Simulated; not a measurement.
# C3H8BN: geometry optimisation

What geometry does C3H8BN take? A script is to give a geometry optimisation; the system is C3H8BN. SMILES: C=C(C)BN.

Computed with the Python package of the program. Level of theory: PBE0+D3(BJ)/6-31G*.

**1. The system**

Bond lengths: C1–C2 1.281 Å, C2–C3 1.474 Å, C2–B4 1.558 Å, B4–N5 1.497 Å, C1–H6 1.144 Å, C1–H7 1.105 Å, C3–H8 1.105 Å, C3–H9 1.168 Å, C3–H10 1.114 Å, B4–H11 1.244 Å, N5–H12 1.066 Å, N5–H13 1.016 Å. Angles (14 of 18 angles, heavy atoms first): C1–C2–C3 119.2°, C1–C2–B4 123.2°, C3–C2–B4 117.6°, C2–B4–N5 125.9°, C2–C1–H6 122.3°, C2–C1–H7 124.5°, C2–C3–H8 113.4°, C2–C3–H9 113.9°, C2–C3–H10 112.2°, C2–B4–H11 116.1°, N5–B4–H11 117.7°, B4–N5–H12 106.4°, B4–N5–H13 102.4°, H6–C1–H7 113.1°.

The script holds or builds the structure itself.

**2. The code**

opt.py

```python
"""Minimum-energy structure of C3H8BN."""

import itertools

import dft as az
from ase.data import atomic_numbers, covalent_radii
import numpy as np

BASIS_SET = "6-31G*"
FUNCTIONAL = "PBE0"
VDW = "d3bj"

GEOMETRY = """
C    -1.14710    1.29140    0.59200
C    -0.32630    0.39040    0.19640
C     0.95040    0.21550    0.91170
B    -0.59490   -0.52740   -1.03390
N     0.29450   -1.62950   -1.51780
H    -2.14080    1.49020    0.06040
H    -0.95430    1.99150    1.42470
H     1.08010   -0.79630    1.33590
H     1.09650    0.95180    1.80630
H     1.83080    0.37100    0.24640
H    -1.70400   -0.39720   -1.58110
H     0.48530   -2.25340   -0.67540
H     1.15010   -1.13290   -1.75080
"""


def main() -> None:
    molecule = az.Crystal.molecule()
    for line in GEOMETRY.strip().splitlines():
        symbol, *xyz = line.split()
        molecule = molecule.atom(symbol, [float(v) for v in xyz])

    job = molecule.calculation()
    job = job.basis(gaussian=BASIS_SET).functional(FUNCTIONAL, dispersion=VDW)
    symbols = [site.symbol for site in molecule.cartesian_sites]
    start = np.array([site.position_ang for site in molecule.cartesian_sites], dtype=float)
    def progress(event):
        if event["event"] == "relax_step":
            row = event["data"]
            print(f"step {row['step']:3d}  E = {row['lagrangian_ev']:.6f} eV  largest force component {row['allowed_force_max_ev_ang']:.4f} eV/A")


    data = job.relax(force_tolerance=0.02).session().plan().execute(on_event=progress).report
    end = np.array(data["positions_ang"])

    print("reference energy %16.6f eV" % data["reference_energy_ev"])
    print("total energy     %16.6f eV" % data["free_energy_ev"])
    print("occupied orbitals outside the frozen core (up, down):", data["n_occupied"], " frozen:", data["n_frozen"], " virtual:", data["n_virtual"])

    # pairs closer than 1.2 times the sum of covalent radii, before or after
    radius = [covalent_radii[atomic_numbers[s]] for s in symbols]
    span = lambda where, i, j: np.linalg.norm(where[i] - where[j])
    bonded = [(i, j) for i, j in itertools.combinations(range(len(symbols)), 2) if min(span(start, i, j), span(end, i, j)) < 1.2 * (radius[i] + radius[j])]
    print("pair        before    after (A)")
    for i, j in bonded:
        print(f"{symbols[i]}{i}-{symbols[j]}{j}".ljust(10), f"{span(start, i, j):8.4f} {span(end, i, j):8.4f}")

    charges = data["charge_distribution"]
    dipole = np.array(charges["dipole_moment_e_ang"]) * 4.803205
    print("dipole (D): {:.3f} {:.3f} {:.3f}, length {:.3f}".format(*dipole, np.linalg.norm(dipole)))
    print("atom  Mulliken   Lowdin")
    for symbol, m, l in zip(symbols, charges["mulliken_charges_e"], charges["lowdin_charges_e"]):
        print(f"{symbol:4s} {m:9.3f} {l:8.3f}")
    with open("c3h8bn_opt.xyz", "w") as handle:
        handle.write(f"{len(symbols)}\nrelaxed C3H8BN\n")
        handle.writelines(f"{s:2s} {x:11.6f} {y:11.6f} {z:11.6f}\n" for s, (x, y, z) in zip(symbols, end))


if __name__ == "__main__":
    main()
```

**3. The input behind the calls**

The package turns the script's settings into the engine's input:

```yaml
crystal:
  periodic: [false, false, false]
  atoms:
    - { symbol: C, position_ang: [-1.1471, 1.2914, 0.592] }
    - { symbol: C, position_ang: [-0.3263, 0.3904, 0.1964] }
    - { symbol: C, position_ang: [0.9504, 0.2155, 0.9117] }
    - { symbol: B, position_ang: [-0.5949, -0.5274, -1.0339] }
    - { symbol: "N", position_ang: [0.2945, -1.6295, -1.5178] }
    - { symbol: H, position_ang: [-2.1408, 1.4902, 0.0604] }
    - { symbol: H, position_ang: [-0.9543, 1.9915, 1.4247] }
    - { symbol: H, position_ang: [1.0801, -0.7963, 1.3359] }
    - { symbol: H, position_ang: [1.0965, 0.9518, 1.8063] }
    - { symbol: H, position_ang: [1.8308, 0.371, 0.2464] }
    - { symbol: H, position_ang: [-1.704, -0.3972, -1.5811] }
    - { symbol: H, position_ang: [0.4853, -2.2534, -0.6754] }
    - { symbol: H, position_ang: [1.1501, -1.1329, -1.7508] }
basis:
  gaussian:
    orbitals: "6-31G*"
hamiltonian:
  xc: pbe0
  dispersion: d3bj
relax:
  f_tol: 0.02
```

**4. The run**

On the command line:

```
> python opt.py
```

Log:

```text
step   1  E = -5400.188771 eV  largest force component 4.4433 eV/A
step   2  E = -5400.526282 eV  largest force component 1.4020 eV/A
step   3  E = -5400.641230 eV  largest force component 0.4287 eV/A
step   4  E = -5400.757587 eV  largest force component 0.7173 eV/A
step   5  E = -5400.926671 eV  largest force component 1.0532 eV/A
step   6  E = -5401.181921 eV  largest force component 1.4536 eV/A
step   7  E = -5401.417912 eV  largest force component 1.1891 eV/A
step   8  E = -5401.603182 eV  largest force component 1.3472 eV/A
step   9  E = -5401.787742 eV  largest force component 0.8442 eV/A
step  10  E = -5401.828952 eV  largest force component 0.3964 eV/A
step  11  E = -5401.863968 eV  largest force component 0.2511 eV/A
step  12  E = -5401.871317 eV  largest force component 0.2652 eV/A
step  13  E = -5401.881158 eV  largest force component 0.0825 eV/A
step  14  E = -5401.880337 eV  largest force component 0.2252 eV/A
step  15  E = -5401.881677 eV  largest force component 0.0298 eV/A
step  16  E = -5401.881803 eV  largest force component 0.0205 eV/A
step  17  E = -5401.881859 eV  largest force component 0.0146 eV/A
reference energy     -5401.665251 eV
total energy         -5401.881878 eV
occupied orbitals outside the frozen core (up, down): [19, 19]  frozen: 0  virtual: [72, 72]
pair        before    after (A)
C0-C1        1.2814   1.3410
C0-H5        1.1444   1.0876
C0-H6        1.1049   1.0907
C1-C2        1.4738   1.5058
C1-B3        1.5582   1.5613
C2-H7        1.1048   1.0988
C2-H8        1.1678   1.0956
C2-H9        1.1144   1.0987
B3-N4        1.4966   1.3969
B3-H10       1.2436   1.2023
N4-H11       1.0655   1.0100
N4-H12       1.0163   1.0080
dipole (D): 1.384 -1.186 -0.192, length 1.833
atom  Mulliken   Lowdin
C       -0.430   -0.205
C        0.100   -0.108
C       -0.607   -0.315
B        0.202   -0.297
N       -0.770   -0.225
H        0.172    0.134
H        0.156    0.121
H        0.176    0.130
H        0.177    0.128
H        0.176    0.130
H       -0.042    0.017
H        0.343    0.242
H        0.348    0.248
```

Run time: 80 s. Hardware: 1 thread of Arm Neoverse V1, shared host; peak memory 0.26 GiB.

File c3h8bn_opt.xyz afterwards:

```xyz
13
relaxed C3H8BN
C    -1.182565    1.343314    0.583674
C    -0.277479    0.411126    0.251639
C     0.955819    0.198198    1.088954
B    -0.527258   -0.455191   -1.023019
N     0.375456   -1.447031   -1.413614
H    -2.075557    1.499967   -0.017062
H    -1.073173    1.981360    1.461453
H     1.000923   -0.829153    1.476063
H     0.998059    0.878133    1.947056
H     1.868453    0.351710    0.496752
H    -1.507455   -0.287711   -1.698870
H     1.223618   -1.657810   -0.907448
H     0.241456   -2.021814   -2.230779
```

**5. What the engine kept of the run**

The report of the run holds:

```tsv
item	value
SCF cycles in all	142
orbitals	91
total energy (eV)	-5401.88188
```

**6. Path of the relaxation**

Step by step:

```
step  energy from step 1 (eV)  largest force component (eV/Å)
   1                   0.0000                          4.4433
   2                  -0.3375                          1.4020
   3                  -0.4525                          0.4287
   4                  -0.5688                          0.7173
   5                  -0.7379                          1.0532
   6                  -0.9932                          1.4536
   7                  -1.2291                          1.1891
   8                  -1.4144                          1.3472
   9                  -1.5990                          0.8442
  10                  -1.6402                          0.3964
  11                  -1.6752                          0.2511
  12                  -1.6825                          0.2652
  13                  -1.6924                          0.0825
  14                  -1.6916                          0.2252
  15                  -1.6929                          0.0298
  16                  -1.6930                          0.0205
  17                  -1.6931                          0.0146
```

Step 1 is the start. Step 14 was tried and not accepted.

Before: Bond lengths: C1–C2 1.281 Å, C2–C3 1.474 Å, C2–B4 1.558 Å, B4–N5 1.497 Å, C1–H6 1.144 Å, C1–H7 1.105 Å, C3–H8 1.105 Å, C3–H9 1.168 Å, C3–H10 1.114 Å, B4–H11 1.244 Å, N5–H12 1.066 Å, N5–H13 1.016 Å. Angles (14 of 18 angles, heavy atoms first): C1–C2–C3 119.2°, C1–C2–B4 123.2°, C3–C2–B4 117.6°, C2–B4–N5 125.9°, C2–C1–H6 122.3°, C2–C1–H7 124.5°, C2–C3–H8 113.4°, C2–C3–H9 113.9°, C2–C3–H10 112.2°, C2–B4–H11 116.1°, N5–B4–H11 117.7°, B4–N5–H12 106.4°, B4–N5–H13 102.4°, H6–C1–H7 113.1°.

After: Bond lengths: C1–C2 1.341 Å, C2–C3 1.506 Å, C2–B4 1.561 Å, B4–N5 1.397 Å, C1–H6 1.088 Å, C1–H7 1.091 Å, C3–H8 1.099 Å, C3–H9 1.096 Å, C3–H10 1.099 Å, B4–H11 1.202 Å, N5–H12 1.010 Å, N5–H13 1.008 Å. Angles (14 of 18 angles, heavy atoms first): C1–C2–C3 120.9°, C1–C2–B4 118.7°, C3–C2–B4 120.4°, C2–B4–N5 121.3°, C2–C1–H6 121.2°, C2–C1–H7 122.6°, C2–C3–H8 111.2°, C2–C3–H9 112.3°, C2–C3–H10 111.2°, C2–B4–H11 120.8°, N5–B4–H11 117.9°, B4–N5–H12 123.4°, B4–N5–H13 123.1°, H6–C1–H7 116.3°.

**7. What came out**

| quantity | value |
| --- | --- |
| total energy | -5401.8819 eV |
| dipole moment | 1.83 D |
| moves of the relaxation | 15 |
| energy gained | 1.693 eV |
| last largest force component | 0.0146 eV/Å |

What this shows: After 15 moves the largest shift is 1.359 Å, of atom 13 (H). The end point is the stationary point reached from this start; no frequency run checks that it is a minimum, and the basis set is modest. The Löwdin charges here are taken after orthogonalising the functions within each atom; they differ from plain Löwdin charges, and their signs can be unphysical. Total less reference energy is the dispersion correction.
